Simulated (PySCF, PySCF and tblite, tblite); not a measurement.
# C₅H₁₀OS: conformers and averaged spectra

Aim: find the conformers of C₅H₁₀OS (`C[C@@H]1CCC[S@@]1=O`), weigh them, and average their properties.

Computed with tblite 0.8.0 (tight binding) and PySCF 2.14.0 (DFT, with response routines of our own); each step states its level. Atoms count from 0 throughout.

### Step 1. The molecule as given

17 atoms, charge 0, multiplicity 1; geometry from: MMFF94s geometry.

Bonds of the start (Å): C0–C1 1.53, C0–H7 1.10, C0–H8 1.09, C0–H9 1.09, C1–C2 1.50, C1–H10 1.10, C1–S5 1.85, C2–C3 1.52, C2–H11 1.10, C2–H12 1.08, C3–C4 1.53, C3–H13 1.08, C3–H14 1.09, C4–H15 1.10, C4–H16 1.09, C4–S5 1.83, S5–O6 1.50.

### Step 2. GFN2-xTB relaxation, conformer 1

Job settings and geometry (Å):

```
{"job": {"xc": "GFN2-xTB", "basis": "xTB", "kind": "relax"}, "charge": 0, "multiplicity": 1}
C      2.148600     0.181100     0.327600
C      0.794200    -0.425300    -0.038700
C     -0.022100     0.437100    -0.961100
C     -1.431300    -0.140000    -0.916400
C     -1.776100    -0.254600     0.574100
S     -0.249200    -0.727700     1.455900
O      0.035400     0.370000     2.444000
H      2.031600     1.172600     0.800400
H      2.760500     0.306800    -0.567200
H      2.685900    -0.455400     1.032700
H      0.952900    -1.417400    -0.484500
H     -0.051600     1.481400    -0.625100
H      0.363400     0.426200    -1.973500
H     -2.151500     0.472800    -1.445300
H     -1.442600    -1.133000    -1.369400
H     -2.107400     0.714400     0.974400
H     -2.547700    -0.997000     0.762200
```

The run is started by

```console
$ OMP_NUM_THREADS=1 python ens_run.py task.json out
```

This one command runs the whole study; its stages follow in the order run.

The log of the run:

```text
step      E/eV     max force
  0    -628.83619    2.082
  1    -628.90780    0.741
  2    -628.91791    0.153
  3    -628.92058    0.115
  4    -628.92191    0.107
  5    -628.92343    0.121
  6    -628.92435    0.083
  7    -628.92520    0.088
  8    -628.92610    0.080
  9    -628.92714    0.116
 10    -628.92806    0.111
 11    -628.92876    0.066
 12    -628.92930    0.056
 13    -628.92981    0.067
 14    -628.93031    0.092
 15    -628.93085    0.081
 16    -628.93144    0.062
 17    -628.93200    0.060
 18    -628.93244    0.057
 19    -628.93276    0.046
 20    -628.93302    0.042
 21    -628.93327    0.045
 22    -628.93350    0.048
 23    -628.93374    0.047
 24    -628.93402    0.049
 25    -628.93439    0.059
 26    -628.93481    0.058
 27    -628.93522    0.046
 28    -628.93558    0.048
 29    -628.93592    0.050
 30    -628.93631    0.059
 31    -628.93674    0.057
 32    -628.93716    0.041
 33    -628.93756    0.053
 34    -628.93792    0.055
 35    -628.93822    0.043
 36    -628.93844    0.041
 37    -628.93864    0.036
 38    -628.93864    0.036
 39    -628.93873    0.029
 40    -628.93893    0.025
 41    -628.93897    0.025
 42    -628.93909    0.021
 43    -628.93914    0.018
 44    -628.93921    0.019
 45    -628.93926    0.016
 46    -628.93931    0.018
 47    -628.93935    0.017
 48    -628.93939    0.016
 49    -628.93944    0.016
 50    -628.93948    0.014
 51    -628.93951    0.012
 52    -628.93953    0.011
 53    -628.93955    0.011
 54    -628.93957    0.011
 55    -628.93958    0.009
 56    -628.93960    0.010
 57    -628.93961    0.010
 58    -628.93962    0.013
 59    -628.93963    0.015
 60    -628.93965    0.011
 61    -628.93966    0.008
 62    -628.93966    0.008
 63    -628.93967    0.014
 64    -628.93969    0.015
 65    -628.93970    0.013
 66    -628.93971    0.010
 67    -628.93973    0.008
 68    -628.93974    0.012
 69    -628.93975    0.011
 70    -628.93976    0.008
 71    -628.93977    0.008
 72    -628.93978    0.008
 73    -628.93979    0.010
 74    -628.93980    0.008
 75    -628.93981    0.007
 76    -628.93982    0.005
 77    -628.93982    0.005
 78    -628.93982    0.004
```

Hardware: 1 thread of Arm Neoverse N1, shared host.

The energy fell by 0.104 eV, and the atoms moved 0.10 Å (root mean square).

**GFN2-xTB relaxation, conformer 2**

Job settings and geometry (Å):

```
{"job": {"xc": "GFN2-xTB", "basis": "xTB", "kind": "relax"}, "charge": 0, "multiplicity": 1}
C      1.974900    -0.070700     0.094400
C      0.719200     0.198700    -0.756700
C     -0.225300     1.184200    -0.088200
C     -1.173000     0.387000     0.779800
C     -1.675200    -0.744700    -0.090000
S     -0.237300    -1.362100    -1.037800
O      0.388200    -2.452400    -0.219700
H      1.723200    -0.458600     1.090000
H      2.540000     0.854000     0.239100
H      2.622500    -0.792400    -0.390900
H      1.029300     0.563400    -1.732000
H      0.289200     1.955800     0.481100
H     -0.822900     1.703200    -0.856600
H     -0.630400    -0.023300     1.652300
H     -2.002900     0.998300     1.165300
H     -2.127000    -1.558600     0.484500
H     -2.399500    -0.369700    -0.824600
```

The log of the run:

```text
step      E/eV     max force
  0    -628.81095    1.909
  1    -628.87895    0.692
  2    -628.88824    0.188
  3    -628.89084    0.128
  4    -628.89224    0.126
  5    -628.89411    0.126
  6    -628.89525    0.088
  7    -628.89597    0.071
  8    -628.89656    0.076
  9    -628.89731    0.094
 10    -628.89810    0.089
 11    -628.89876    0.057
 12    -628.89928    0.057
 13    -628.89975    0.061
 14    -628.90016    0.070
 15    -628.90047    0.047
 16    -628.90067    0.029
 17    -628.90067    0.029
 18    -628.90074    0.022
 19    -628.90086    0.013
 20    -628.90088    0.012
 21    -628.90093    0.017
 22    -628.90095    0.014
 23    -628.90097    0.011
 24    -628.90099    0.010
 25    -628.90101    0.011
 26    -628.90102    0.009
 27    -628.90104    0.010
 28    -628.90106    0.011
 29    -628.90107    0.010
 30    -628.90110    0.012
 31    -628.90112    0.013
 32    -628.90115    0.012
 33    -628.90118    0.015
 34    -628.90121    0.018
 35    -628.90124    0.015
 36    -628.90126    0.013
 37    -628.90129    0.014
 38    -628.90132    0.025
 39    -628.90137    0.034
 40    -628.90144    0.033
 41    -628.90152    0.021
 42    -628.90159    0.020
 43    -628.90164    0.023
 44    -628.90170    0.031
 45    -628.90177    0.028
 46    -628.90185    0.023
 47    -628.90194    0.025
 48    -628.90204    0.036
 49    -628.90216    0.041
 50    -628.90228    0.032
 51    -628.90237    0.023
 52    -628.90243    0.018
 53    -628.90248    0.022
 54    -628.90253    0.019
 55    -628.90256    0.018
 56    -628.90259    0.018
 57    -628.90263    0.022
 58    -628.90269    0.029
 59    -628.90275    0.026
 60    -628.90280    0.026
 61    -628.90285    0.025
 62    -628.90289    0.024
 63    -628.90296    0.022
 64    -628.90301    0.021
 65    -628.90307    0.021
 66    -628.90312    0.017
 67    -628.90316    0.013
 68    -628.90320    0.016
 69    -628.90324    0.021
 70    -628.90328    0.022
 71    -628.90331    0.018
 72    -628.90335    0.014
 73    -628.90339    0.016
 74    -628.90342    0.018
 75    -628.90345    0.014
 76    -628.90347    0.008
 77    -628.90348    0.009
 78    -628.90349    0.011
 79    -628.90350    0.006
 80    -628.90350    0.006
 81    -628.90351    0.004
```

Gain 0.093 eV; displacement 0.13 Å root mean square.

### Step 3. Shieldings, conformer 1: PBE0/pcSseg-1

Job settings and geometry (Å):

```
{"job": {"xc": "PBE0", "basis": "pcSseg-1", "kind": "nmr", "pop": true}, "charge": 0, "multiplicity": 1}
C      2.146383     0.168042     0.340550
C      0.816765    -0.438425    -0.048654
C     -0.024335     0.417604    -0.979387
C     -1.436152    -0.151592    -0.915655
C     -1.785093    -0.242433     0.558379
S     -0.227997    -0.664696     1.494318
O      0.038187     0.494302     2.349618
H      1.970516     1.022376     0.993067
H      2.693321     0.501967    -0.539201
H      2.756445    -0.552128     0.881074
H      0.933943    -1.445797    -0.454075
H     -0.022815     1.448200    -0.617478
H      0.371187     0.408228    -1.996537
H     -2.149309     0.476781    -1.451031
H     -1.451177    -1.145721    -1.368433
H     -2.102736     0.715056     0.966814
H     -2.534131    -0.999733     0.776720
```

The log of the run:

```text
coarse grid: 14344 points
cycle   1  E = -669.2036063940  dE =  1.125e+00  |g| = 8.942e-01  |ddm| = 3.771e+00
cycle   2  E = -668.4687838366  dE =  7.348e-01  |g| = 2.070e+00  |ddm| = 3.713e+00
cycle   3  E = -669.3481897625  dE = -8.794e-01  |g| = 2.476e-01  |ddm| = 3.161e+00
cycle   4  E = -669.3607140157  dE = -1.252e-02  |g| = 1.156e-01  |ddm| = 3.557e-01
cycle   5  E = -669.3639500709  dE = -3.236e-03  |g| = 2.084e-02  |ddm| = 1.285e-01
cycle   6  E = -669.3640493236  dE = -9.925e-05  |g| = 5.747e-03  |ddm| = 2.626e-02
cycle   7  E = -669.3640567197  dE = -7.396e-06  |g| = 1.388e-03  |ddm| = 5.974e-03
final grid: 132720 points
cycle   8  E = -669.4191890190  dE = -2.753e-05  |g| = 1.216e-02  |ddm| = 3.413e-02
cycle   9  E = -669.4191278666  dE =  6.115e-05  |g| = 2.064e-02  |ddm| = 3.144e-02
cycle  10  E = -669.4192215284  dE = -9.366e-05  |g| = 3.220e-03  |ddm| = 2.262e-02
cycle  11  E = -669.4192235776  dE = -2.049e-06  |g| = 2.653e-04  |ddm| = 2.927e-03
cycle  12  E = -669.4192235935  dE = -1.592e-08  |g| = 1.159e-04  |ddm| = 4.205e-04
cycle  13  E = -669.4192235964  dE = -2.906e-09  |g| = 2.606e-05  |ddm| = 1.124e-04
cycle  14  E = -669.4192235966  dE = -1.580e-10  |g| = 3.926e-06  |ddm| = 3.169e-05
converged SCF energy = -669.4192235966

GIAO shielding tensors (ppm)
atom      isotropic    diamagn.    paramagn.     s11        s22        s33       span
  0 C      175.384     245.444     -70.060    165.036    169.468    191.647     26.610
  1 C      123.586     254.741    -131.155     94.081    126.826    149.850     55.769
  2 C      148.985     248.735     -99.750    117.526    155.868    173.561     56.035
  3 C      156.241     248.380     -92.139    130.499    160.888    177.335     46.835
  4 C      120.616     254.727    -134.112     71.606    119.744    170.497     98.891
  5 S      150.556    1052.572    -902.016     34.295    125.847    291.525    257.230
  6 O      283.453     397.235    -113.782     30.288    294.385    525.686    495.398
  7 H       29.865      29.589       0.276     25.409     29.588     34.600      9.191
  8 H       30.502      29.000       1.502     25.403     28.854     37.249     11.846
  9 H       30.599      28.607       1.993     25.405     27.319     39.075     13.670
 10 H       29.702      33.212      -3.509     26.173     28.213     34.721      8.548
 11 H       29.749      32.177      -2.427     26.137     28.752     34.359      8.221
 12 H       29.695      31.341      -1.646     24.473     28.238     36.374     11.901
 13 H       29.435      29.549      -0.114     24.347     26.601     37.357     13.010
 14 H       30.301      30.935      -0.634     25.760     27.928     37.214     11.454
 15 H       29.526      30.924      -1.398     26.108     27.709     34.761      8.653
 16 H       28.024      29.969      -1.946     24.546     27.007     32.518      7.972
```

Run time: 37 s. Hardware: 1 thread of Arm Neoverse N1, shared host; peak memory 0.81 GiB.

Key values: HOMO -6.38 eV, LUMO 0.91 eV; dipole 3.95 D.

### Step 4. Shieldings, conformer 2: PBE0/pcSseg-1

Job settings and geometry (Å):

```
{"job": {"xc": "PBE0", "basis": "pcSseg-1", "kind": "nmr", "pop": false}, "charge": 0, "multiplicity": 1}
C      2.006518    -0.044503     0.027948
C      0.722472     0.205364    -0.735696
C     -0.228595     1.180389    -0.045312
C     -1.205221     0.357692     0.788006
C     -1.708611    -0.726251    -0.139738
S     -0.182836    -1.441595    -0.910623
O      0.385177    -2.342402     0.093284
H      1.784389    -0.488694     0.995638
H      2.552518     0.884770     0.179719
H      2.642012    -0.738958    -0.516561
H      0.941171     0.517780    -1.758129
H      0.325309     1.884746     0.576663
H     -0.786059     1.752378    -0.790783
H     -0.684171    -0.103960     1.628952
H     -2.018423     0.970890     1.179502
H     -2.235550    -1.531313     0.365217
H     -2.317096    -0.324302    -0.947997
```

The log of the run:

```text
coarse grid: 14344 points
cycle   1  E = -669.2009413051  dE =  1.129e+00  |g| = 8.956e-01  |ddm| = 3.766e+00
cycle   2  E = -668.4679327287  dE =  7.330e-01  |g| = 2.070e+00  |ddm| = 3.782e+00
cycle   3  E = -669.3463934391  dE = -8.785e-01  |g| = 2.456e-01  |ddm| = 3.224e+00
cycle   4  E = -669.3584656498  dE = -1.207e-02  |g| = 1.183e-01  |ddm| = 3.607e-01
cycle   5  E = -669.3618595746  dE = -3.394e-03  |g| = 1.983e-02  |ddm| = 1.326e-01
cycle   6  E = -669.3619487267  dE = -8.915e-05  |g| = 5.548e-03  |ddm| = 2.605e-02
cycle   7  E = -669.3619555311  dE = -6.804e-06  |g| = 1.477e-03  |ddm| = 5.969e-03
final grid: 132720 points
cycle   8  E = -669.4178527747  dE = -3.008e-05  |g| = 1.249e-02  |ddm| = 3.258e-02
cycle   9  E = -669.4177878006  dE =  6.497e-05  |g| = 2.128e-02  |ddm| = 3.336e-02
cycle  10  E = -669.4178868770  dE = -9.908e-05  |g| = 3.232e-03  |ddm| = 2.380e-02
cycle  11  E = -669.4178889494  dE = -2.072e-06  |g| = 2.819e-04  |ddm| = 2.990e-03
cycle  12  E = -669.4178889670  dE = -1.755e-08  |g| = 1.127e-04  |ddm| = 4.257e-04
cycle  13  E = -669.4178889697  dE = -2.707e-09  |g| = 2.936e-05  |ddm| = 1.140e-04
cycle  14  E = -669.4178889699  dE = -1.951e-10  |g| = 4.104e-06  |ddm| = 3.048e-05
converged SCF energy = -669.4178889699

GIAO shielding tensors (ppm)
atom      isotropic    diamagn.    paramagn.     s11        s22        s33       span
  0 C      172.748     246.389     -73.641    157.037    175.957    185.249     28.212
  1 C      126.587     254.272    -127.684     91.890    124.212    163.659     71.769
  2 C      147.494     247.639    -100.144    116.856    161.858    163.769     46.914
  3 C      159.063     248.508     -89.445    127.152    168.754    181.282     54.131
  4 C      124.797     255.467    -130.670     93.756    120.576    160.060     66.304
  5 S      147.135    1052.161    -905.025     33.741    131.408    276.256    242.515
  6 O      289.045     397.864    -108.819     33.436    288.228    545.471    512.034
  7 H       30.005      30.118      -0.114     25.842     29.439     34.734      8.892
  8 H       30.644      29.294       1.350     26.023     28.416     37.491     11.468
  9 H       30.734      29.039       1.695     25.432     27.849     38.922     13.490
 10 H       28.738      32.410      -3.672     25.305     26.979     33.931      8.626
 11 H       29.911      31.287      -1.376     24.933     28.489     36.310     11.378
 12 H       30.067      31.495      -1.428     25.068     28.057     37.076     12.008
 13 H       29.185      31.074      -1.889     26.088     26.894     34.572      8.484
 14 H       29.720      29.860      -0.140     24.258     27.087     37.816     13.559
 15 H       28.981      30.153      -1.172     25.272     26.672     34.999      9.727
 16 H       29.751      31.358      -1.607     25.504     27.817     35.933     10.429
```

It took 33 s on 1 thread of Arm Neoverse N1, shared host; peak memory 0.81 GiB.

This run: HOMO -6.39 eV, LUMO 0.95 eV; dipole 3.84 D.

### Step 5. Excited states, conformer 1: PBE0/def2-SVPD

Job settings and geometry (Å):

```
{"job": {"xc": "PBE0", "basis": "def2-SVPD", "nstates": 6, "ntriplets": 0, "kind": "uv"}, "charge": 0, "multiplicity": 1}
C      2.146383     0.168042     0.340550
C      0.816765    -0.438425    -0.048654
C     -0.024335     0.417604    -0.979387
C     -1.436152    -0.151592    -0.915655
C     -1.785093    -0.242433     0.558379
S     -0.227997    -0.664696     1.494318
O      0.038187     0.494302     2.349618
H      1.970516     1.022376     0.993067
H      2.693321     0.501967    -0.539201
H      2.756445    -0.552128     0.881074
H      0.933943    -1.445797    -0.454075
H     -0.022815     1.448200    -0.617478
H      0.371187     0.408228    -1.996537
H     -2.149309     0.476781    -1.451031
H     -1.451177    -1.145721    -1.368433
H     -2.102736     0.715056     0.966814
H     -2.534131    -0.999733     0.776720
```

The log of the run:

```text
coarse grid: 14344 points
cycle   1  E = -668.9411921965  dE =  1.055e+00  |g| = 8.458e-01  |ddm| = 5.892e+00
cycle   2  E = -668.2255806129  dE =  7.156e-01  |g| = 2.015e+00  |ddm| = 4.344e+00
cycle   3  E = -669.0823481332  dE = -8.568e-01  |g| = 2.178e-01  |ddm| = 3.502e+00
cycle   4  E = -669.0919535958  dE = -9.605e-03  |g| = 1.065e-01  |ddm| = 5.254e-01
cycle   5  E = -669.0948069395  dE = -2.853e-03  |g| = 1.982e-02  |ddm| = 2.341e-01
cycle   6  E = -669.0949062202  dE = -9.928e-05  |g| = 4.463e-03  |ddm| = 5.647e-02
cycle   7  E = -669.0949107832  dE = -4.563e-06  |g| = 1.196e-03  |ddm| = 8.491e-03
final grid: 132720 points
cycle   8  E = -669.1759243363  dE = -3.511e-05  |g| = 1.136e-02  |ddm| = 1.501e-01
cycle   9  E = -669.1758700952  dE =  5.424e-05  |g| = 1.905e-02  |ddm| = 4.455e-02
cycle  10  E = -669.1759543224  dE = -8.423e-05  |g| = 3.176e-03  |ddm| = 3.173e-02
cycle  11  E = -669.1759564148  dE = -2.092e-06  |g| = 2.789e-04  |ddm| = 4.221e-03
cycle  12  E = -669.1759564328  dE = -1.798e-08  |g| = 1.160e-04  |ddm| = 9.780e-04
cycle  13  E = -669.1759564358  dE = -3.067e-09  |g| = 2.778e-05  |ddm| = 2.744e-04
cycle  14  E = -669.1759564360  dE = -1.965e-10  |g| = 4.092e-06  |ddm| = 6.902e-05
converged SCF energy = -669.1759564360

Static polarisability (au): isotropic 81.527, principal 69.620 85.127 89.835

Singlet excitations
state   eV       nm        f      main configurations
  1   5.5661    222.7   0.00773   H->L 0.44, H->L+1 0.39, H->L+2 0.09
  2   5.7639    215.1   0.03650   H->L+2 0.76, H->L+1 0.17
  3   5.9605    208.0   0.03935   H->L 0.50, H->L+1 0.38, H->L+2 0.09
  4   6.5111    190.4   0.02572   H->L+3 0.91
  5   6.6088    187.6   0.00091   H-1->L 0.48, H-1->L+1 0.23, H-1->L+2 0.21
  6   6.8044    182.2   0.00837   H->L+4 0.63, H->L+5 0.14, H->L+6 0.11
```

Run time: 55 s. Hardware: 1 thread of Arm Neoverse N1, shared host; peak memory 0.94 GiB.

This run: HOMO -6.50 eV, LUMO 0.42 eV; dipole 4.08 D; S1 5.57 eV.

### Step 6. Excited states, conformer 2: PBE0/def2-SVPD

Job settings and geometry (Å):

```
{"job": {"xc": "PBE0", "basis": "def2-SVPD", "nstates": 6, "ntriplets": 0, "kind": "uv"}, "charge": 0, "multiplicity": 1}
C      2.006518    -0.044503     0.027948
C      0.722472     0.205364    -0.735696
C     -0.228595     1.180389    -0.045312
C     -1.205221     0.357692     0.788006
C     -1.708611    -0.726251    -0.139738
S     -0.182836    -1.441595    -0.910623
O      0.385177    -2.342402     0.093284
H      1.784389    -0.488694     0.995638
H      2.552518     0.884770     0.179719
H      2.642012    -0.738958    -0.516561
H      0.941171     0.517780    -1.758129
H      0.325309     1.884746     0.576663
H     -0.786059     1.752378    -0.790783
H     -0.684171    -0.103960     1.628952
H     -2.018423     0.970890     1.179502
H     -2.235550    -1.531313     0.365217
H     -2.317096    -0.324302    -0.947997
```

The log of the run:

```text
coarse grid: 14344 points
cycle   1  E = -668.9378968862  dE =  1.060e+00  |g| = 8.479e-01  |ddm| = 5.898e+00
cycle   2  E = -668.2220489898  dE =  7.158e-01  |g| = 2.018e+00  |ddm| = 4.034e+00
cycle   3  E = -669.0799794084  dE = -8.579e-01  |g| = 2.166e-01  |ddm| = 3.227e+00
cycle   4  E = -669.0892485760  dE = -9.269e-03  |g| = 1.097e-01  |ddm| = 5.070e-01
cycle   5  E = -669.0922740774  dE = -3.026e-03  |g| = 1.900e-02  |ddm| = 2.300e-01
cycle   6  E = -669.0923645700  dE = -9.049e-05  |g| = 4.446e-03  |ddm| = 5.547e-02
cycle   7  E = -669.0923690716  dE = -4.502e-06  |g| = 1.276e-03  |ddm| = 8.912e-03
final grid: 132720 points
cycle   8  E = -669.1742342285  dE = -3.989e-05  |g| = 1.161e-02  |ddm| = 1.611e-01
cycle   9  E = -669.1741773535  dE =  5.687e-05  |g| = 1.952e-02  |ddm| = 4.632e-02
cycle  10  E = -669.1742654492  dE = -8.810e-05  |g| = 3.185e-03  |ddm| = 3.088e-02
cycle  11  E = -669.1742675557  dE = -2.106e-06  |g| = 3.206e-04  |ddm| = 4.182e-03
cycle  12  E = -669.1742675791  dE = -2.333e-08  |g| = 1.172e-04  |ddm| = 1.088e-03
cycle  13  E = -669.1742675821  dE = -3.094e-09  |g| = 3.346e-05  |ddm| = 3.060e-04
cycle  14  E = -669.1742675824  dE = -2.744e-10  |g| = 4.871e-06  |ddm| = 7.291e-05
converged SCF energy = -669.1742675824

Static polarisability (au): isotropic 81.004, principal 70.937 85.343 86.733

Singlet excitations
state   eV       nm        f      main configurations
  1   5.5955    221.6   0.01655   H->L+1 0.87
  2   5.8092    213.4   0.03465   H->L+2 0.54, H->L 0.30
  3   5.9566    208.1   0.03686   H->L 0.65, H->L+2 0.31
  4   6.5141    190.3   0.01760   H->L+3 0.89
  5   6.7143    184.7   0.00212   H-1->L+1 0.58, H-1->L+2 0.25
  6   6.8022    182.3   0.00749   H->L+4 0.50, H->L+5 0.33
```

It took 55 s on 1 thread of Arm Neoverse N1, shared host; peak memory 0.94 GiB.

This run: HOMO -6.50 eV, LUMO 0.42 eV; dipole 3.97 D; S1 5.60 eV.

[end of part 1 of 2]
